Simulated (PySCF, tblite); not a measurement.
# C₃H₇FGeSi: geometry, infrared bands and NMR shifts

Aim: predict the infrared bands and NMR shifts of C₃H₇FGeSi (`CC#C[Si@H](F)[GeH3]`).

The runs use tblite 0.8.0 and PySCF 2.14.0, with density-fitted response routines of our own; the level of theory stands in each step. All values are computed, except where a source is named. Atoms count from 0, in the outputs and in this text.

## (1) The molecule as given

13 atoms, charge 0, multiplicity 1; geometry from: force field or distance geometry start.

Bonds of the start (Å): C0–C1 1.48, C1–C2 1.19, C2–Si3 1.85, Si3–F4 1.66, Si3–Ge5 2.32, C0–H6 1.11, C0–H7 1.12, C0–H8 1.09, Si3–H9 1.44, Ge5–H10 1.55, Ge5–H11 1.56, Ge5–H12 1.56.

## (2) Relaxing the molecule with GFN2-xTB

The job: settings as JSON, then the geometry in Å.

```
{"job": {"kind": "relax", "xc": "GFN2-xTB", "basis": "xTB"}, "charge": 0, "multiplicity": 1}
C      2.995900    -0.762000    -0.245900
C      1.680000    -0.100000    -0.373100
C      0.609800     0.413600    -0.456200
Si    -1.059800     1.189400    -0.619300
F     -1.023300     2.653000     0.168900
Ge    -2.698500    -0.248100     0.174200
H      3.153400    -1.429600    -1.116300
H      2.955100    -1.397300     0.674600
H      3.786200    -0.012700    -0.135800
H     -1.294400     1.422600    -2.025100
H     -3.230600    -1.098100    -1.007200
H     -2.070900    -1.228100     1.219100
H     -3.807400     0.597800     0.863100
```

Started as:

```sh
> OMP_NUM_THREADS=1 python probes_run.py task.json out
```

This one command runs all jobs of the session in turn.

Output:

```text
step      E/eV     max force
  0    -499.79051    2.747
  1    -499.77009    4.904
  2    -499.92229    0.751
  3    -499.96354    0.617
  4    -500.01271    1.119
  5    -500.03923    0.569
  6    -500.05408    0.281
  7    -500.06432    0.411
  8    -500.07283    0.447
  9    -500.08031    0.256
 10    -500.08558    0.156
 11    -500.08836    0.156
 12    -500.08973    0.143
 13    -500.09095    0.100
 14    -500.09222    0.097
 15    -500.09310    0.085
 16    -500.09355    0.069
 17    -500.09381    0.040
 18    -500.09409    0.066
 19    -500.09442    0.070
 20    -500.09471    0.050
 21    -500.09492    0.039
 22    -500.09510    0.044
 23    -500.09529    0.054
 24    -500.09554    0.062
 25    -500.09587    0.058
 26    -500.09625    0.068
 27    -500.09655    0.053
 28    -500.09671    0.035
 29    -500.09679    0.025
 30    -500.09687    0.028
 31    -500.09699    0.039
 32    -500.09712    0.042
 33    -500.09721    0.026
 34    -500.09726    0.017
 35    -500.09729    0.018
 36    -500.09732    0.023
 37    -500.09737    0.025
 38    -500.09743    0.022
 39    -500.09748    0.019
 40    -500.09752    0.021
 41    -500.09756    0.023
 42    -500.09761    0.028
 43    -500.09765    0.021
 44    -500.09768    0.020
 45    -500.09771    0.024
 46    -500.09775    0.026
 47    -500.09780    0.031
 48    -500.09783    0.020
 49    -500.09785    0.008
```

The steps of the relaxation: (not every step is listed) (the energy doesn't fall at every step)

```csv
step,energy from step 0 (eV),largest force (eV/Å)
0,0.0000,2.7470
1,0.0204,4.9040
2,-0.1318,0.7512
3,-0.1730,0.6166
4,-0.2222,1.1188
5,-0.2487,0.5690
6,-0.2636,0.2815
7,-0.2738,0.4107
8,-0.2823,0.4472
11,-0.2979,0.1563
14,-0.3017,0.0969
17,-0.3033,0.0402
20,-0.3042,0.0504
23,-0.3048,0.0537
26,-0.3057,0.0684
29,-0.3063,0.0255
32,-0.3066,0.0424
35,-0.3068,0.0181
38,-0.3069,0.0218
41,-0.3071,0.0232
44,-0.3072,0.0205
45,-0.3072,0.0243
46,-0.3072,0.0265
47,-0.3073,0.0308
48,-0.3073,0.0200
49,-0.3073,0.0083
```

Close pairs (by a distance rule), those that changed most:

| bond | before (Å) | after (Å) | change (Å) |
| --- | --- | --- | --- |
| Ge5–H11 | 1.564 | 1.499 | -0.065 |
| Ge5–H12 | 1.556 | 1.499 | -0.057 |
| Ge5–H10 | 1.550 | 1.500 | -0.050 |
| Si3–F4 | 1.663 | 1.615 | -0.047 |
| C0–C1 | 1.479 | 1.443 | -0.035 |
| C0–H7 | 1.119 | 1.090 | -0.029 |
| C0–H6 | 1.108 | 1.090 | -0.018 |
| C1–C2 | 1.190 | 1.206 | +0.016 |

The final coordinates are the input of the step that follows.

## (3) Infrared spectrum with GFN2-xTB

The job: settings as JSON, then the geometry in Å.

```
{"job": {"kind": "ir", "xc": "GFN2-xTB", "basis": "xTB"}, "charge": 0, "multiplicity": 1}
C      2.998121    -0.768387    -0.220956
C      1.711817    -0.134998    -0.387265
C      0.643458     0.405454    -0.531642
Si    -1.025465     1.161419    -0.704982
F     -1.023863     2.526645     0.158509
Ge    -2.676242    -0.217464     0.186998
H      3.213326    -1.402182    -1.081009
H      2.997238    -1.380459     0.680880
H      3.777228    -0.011439    -0.135788
H     -1.257957     1.625646    -2.068716
H     -3.335006    -1.085888    -0.843319
H     -2.204256    -1.199660     1.216250
H     -3.822786     0.481801     0.852065
```

Output:

```text
mode    cm-1     km/mol
  1     -14.6      0.00
  2      20.2      0.03
  3      50.9      0.13
  4      95.6      2.50
  5     142.9      6.88
  6     197.6     21.21
  7     236.5     35.58
  8     317.6      2.89
  9     323.8      7.29
 10     356.6     19.85
 11     384.4     44.74
 12     412.3     27.62
 13     561.8     14.82
 14     636.5    519.81
 15     653.3    158.75
 16     791.8    289.73
 17     829.3    347.61
 18     887.0    122.68
 19     892.5    143.70
 20    1012.6      7.31
 21    1014.1      6.73
 22    1111.9      3.40
 23    1381.5      3.60
 24    1444.0      7.35
 25    1445.2      7.97
 26    1949.4    247.44
 27    2038.7    517.39
 28    2042.0    517.33
 29    2269.3    327.26
 30    2319.5    260.42
 31    3004.7     14.71
 32    3006.2     14.66
 33    3012.5     18.32
```

Which atoms move in the most intense modes:

| cm⁻¹ | km/mol | atoms |
| --- | --- | --- |
| 636 | 519.8 | H9 61 %, Si3 25 % |
| 792 | 289.7 | F4 48 %, Si3 35 % |
| 829 | 347.6 | H10 26 %, H12 26 %, H11 25 % |
| 1949 | 247.4 | H10 35 %, H11 32 %, H12 32 % |
| 2039 | 517.4 | H10 59 %, H11 35 % |
| 2042 | 517.3 | H12 62 %, H11 31 % |
| 2269 | 327.3 | H9 97 % |
| 2320 | 260.4 | C1 53 %, C2 46 % |

## (4) Nuclear shieldings: PBE0/pcSseg-1

Same as in step 3 but for these lines:

```diff
@@ -1,2 +1,2 @@
-{"job": {"kind": "ir", "xc": "GFN2-xTB", "basis": "xTB"}, "charge": 0, "multiplicity": 1}
+{"job": {"kind": "nmr", "xc": "PBE0", "basis": "pcSseg-1"}, "charge": 0, "multiplicity": 1}
 C      2.998121    -0.768387    -0.220956
```

Method: GIAO PBE0/pcSseg-1 NMR shielding, non-relativistic, gas phase.

Output:

```text
coarse grid: 51976 points
cycle   1  E = -2583.8865207244  dE = -1.429e-01  |g| = 1.023e+00  |ddm| = 3.724e+00
cycle   2  E = -2583.8071958854  dE =  7.932e-02  |g| = 1.207e+00  |ddm| = 1.581e+00
cycle   3  E = -2583.9884316893  dE = -1.812e-01  |g| = 1.858e-01  |ddm| = 1.068e+00
cycle   4  E = -2583.9931584054  dE = -4.727e-03  |g| = 6.495e-02  |ddm| = 1.863e-01
cycle   5  E = -2583.9936952029  dE = -5.368e-04  |g| = 3.090e-02  |ddm| = 6.530e-02
cycle   6  E = -2583.9939242493  dE = -2.290e-04  |g| = 5.175e-03  |ddm| = 2.362e-02
cycle   7  E = -2583.9939296769  dE = -5.428e-06  |g| = 1.164e-03  |ddm| = 6.009e-03
final grid: 107800 points
cycle   8  E = -2583.9938491758  dE =  5.849e-08  |g| = 1.438e-03  |ddm| = 2.950e-03
cycle   9  E = -2583.9938486093  dE =  5.664e-07  |g| = 2.188e-03  |ddm| = 2.554e-03
cycle  10  E = -2583.9938494863  dE = -8.770e-07  |g| = 5.382e-04  |ddm| = 1.667e-03
cycle  11  E = -2583.9938495533  dE = -6.694e-08  |g| = 5.010e-05  |ddm| = 3.766e-04
cycle  12  E = -2583.9938495538  dE = -5.139e-10  |g| = 9.941e-06  |ddm| = 5.331e-05
converged SCF energy = -2583.9938495538

GIAO shielding tensors (ppm)
atom      isotropic    diamagn.    paramagn.     s11        s22        s33       span
  0 C      180.848     251.296     -70.448    172.301    172.823    197.421     25.120
  1 C       67.887     272.639    -204.752    -23.102    -20.185    246.948    270.051
  2 C      102.012     258.999    -156.987     12.301     22.317    271.418    259.116
  3 Si     356.725     878.735    -522.010    279.475    359.170    431.531    152.056
  4 F      380.037     468.147     -88.111    342.158    366.694    431.258     89.100
  5 Ge    1706.058    2759.538   -1053.480   1664.957   1706.022   1747.196     82.240
  6 H       29.594      27.333       2.261     24.699     27.815     36.268     11.568
  7 H       29.557      29.732      -0.175     24.474     28.150     36.045     11.571
  8 H       29.511      26.479       3.032     24.525     27.633     36.374     11.849
  9 H       26.030      28.021      -1.991     23.398     23.701     30.990      7.592
 10 H       28.681      29.918      -1.238     22.486     22.905     40.652     18.166
 11 H       28.510      31.387      -2.877     21.858     23.751     39.921     18.063
 12 H       28.470      29.324      -0.854     22.006     22.661     40.742     18.736
```

Wall time 54 s (1 thread of Arm Neoverse N1, shared host); peak memory 0.82 GiB.

Shifts follow as δ = σ(reference) − σ, with reference shieldings (ppm) from runs at the same level and on the same kind of geometry: ¹H TMS 31.72, ¹³C TMS 186.9, ²⁹Si TMS 349.2, ¹⁹F CFCl3 170.9, ⁷³Ge GeMe4 1331. The references are single molecules in the gas phase, so shifts against H2O, NH3, PH3, H3PO4 or CFCl3 are not on the usual liquid scales and can be off by tens of ppm. Atoms listed in one row are averaged.

```
        atoms                               environment  σ (ppm)  δ (ppm)
           C1                             alkyne carbon     67.9    119.0
           C2                             alkyne carbon    102.0     84.9
           C0                 propargylic methyl carbon    180.8      6.1
           H9  hydrogen on a silicon bonded to C, F, Ge    26.03     5.69
H10, H11, H12      hydrogen on a germanium bonded to Si    28.55     3.16
   H6, H7, H8   hydrogen on a propargylic methyl carbon    29.55     2.16
          Si3             silicon bonded to C, F, Ge, H    356.7     -7.6
           F4                     fluorine bonded to Si    380.0   -209.1
          Ge5               germanium bonded to Si, 3 H     1706     -375
```

Charges from the same density, by scheme (e):

```csv
atoms,Mulliken,IAO,Hirshfeld,ESP fit
C0,-0.16,-0.44,-0.09,-0.54
C1,-0.07,0.03,-0.01,0.27
C2,-0.48,-0.41,-0.19,-0.51
Si3,1.00,0.99,0.37,0.71
F4,-0.42,-0.54,-0.21,-0.30
Ge5,-0.26,0.15,0.20,-0.05
```

Mayer bond orders: C0–C1 1.18, C1–C2 2.49, C2–Si3 1.01, Si3–F4 0.94, Si3–Ge5 0.84.

Orbitals, density, ELF and potential are computed afterwards from the orbital file.

Frontier orbitals at PBE0/pcSseg-1, with the share of their density that lies nearest to each atom:

```csv
orbital,energy (eV),lies on
HOMO,-7.84,"C1, C2 about 32 % each; Ge5 9 %; H9 6 %"
LUMO,-0.89,"Si3 25 %; C1, C2 about 15 % each; F4 11 %"
```

ELF in a plane through or near 5 of the atoms.

Ten even steps from ' ' (0.00) to '@' (0.99):
```
                                                        
                                                        
                                                        
                                                        
                                                        
                  ..::--::......::::..                  
          ..      ::==++++++--    ....                  
        ++@@%%::  ++##%%**%%%%::%%--::--..              
      ..%%@@@@**--**##%%--==@@..++..%%**::::::..        
      ..**@@@@**##==****::==%%++==@@@@==--++##++::      
        ..====##--%%--%%##**==::****::**::++@@%%==      
          ::++==++**++****==..  --::========%%##--      
          ::##@@##..::----..    --==::++..--++==..      
          ..##@@##              %%@@@@++--::..          
            ==**==            ::@@@@@@##::              
                                ##@@@@++..              
                                ::++++::                
                                                        
                                                        
                                                        
```
The map spans 13.0 Å across and 9.3 Å up, centred on the molecule. Atoms in the plane (x, y in Å): C0 (-3.1, -0.3), C1 (-1.7, 0.2), C2 (-0.6, 0.6), Si3 (1.2, 1.1), Ge5 (2.6, -0.7).

On the surface of density 0.002 e/bohr³ the electrostatic potential runs from -1.17 V near F4 to 1.25 V near H9.

## (5) Summary of results

```
                                                              quantity                 value
                             strongest single infrared mode (GFN2-xTB)  636 cm⁻¹, 520 km/mol
                                          zero-point energy (GFN2-xTB)         49.8 kcal/mol
                                ¹³C shifts against TMS (PBE0/pcSseg-1)  119.0, 84.9, 6.1 ppm
¹H shifts against TMS (PBE0/pcSseg-1, means over atoms taken as alike)  5.69, 3.16, 2.16 ppm
                               ²⁹Si shifts against TMS (PBE0/pcSseg-1)              -7.6 ppm
                              ¹⁹F shifts against CFCl3 (PBE0/pcSseg-1)            -209.1 ppm
                             ⁷³Ge shifts against GeMe4 (PBE0/pcSseg-1)              -375 ppm
                                 surface potential, least and greatest    -1.17 V and 1.25 V
```

Over 49 steps the energy fell by 0.307 eV; of the close pairs, Ge5–H11 changed most, 1.564 to 1.499 Å. The lowest mode is slightly imaginary (15i cm⁻¹), a soft motion within the noise of the Hessian, so the minimum is not strictly shown. The strongest single mode, at 636 cm⁻¹, moves mainly H9. Unscaled tight-binding wavenumbers are off by several per cent, some by more. Its intensities can rank the bands wrongly. By nearest atom (PBE0/pcSseg-1), the HOMO sits on C1, C2 about 32 % each; Ge5 9 % and the LUMO on Si3 25 %; C1, C2 about 15 % each. Spin-orbit coupling is left out, which matters for shieldings and couplings at and beside the heavy atoms.
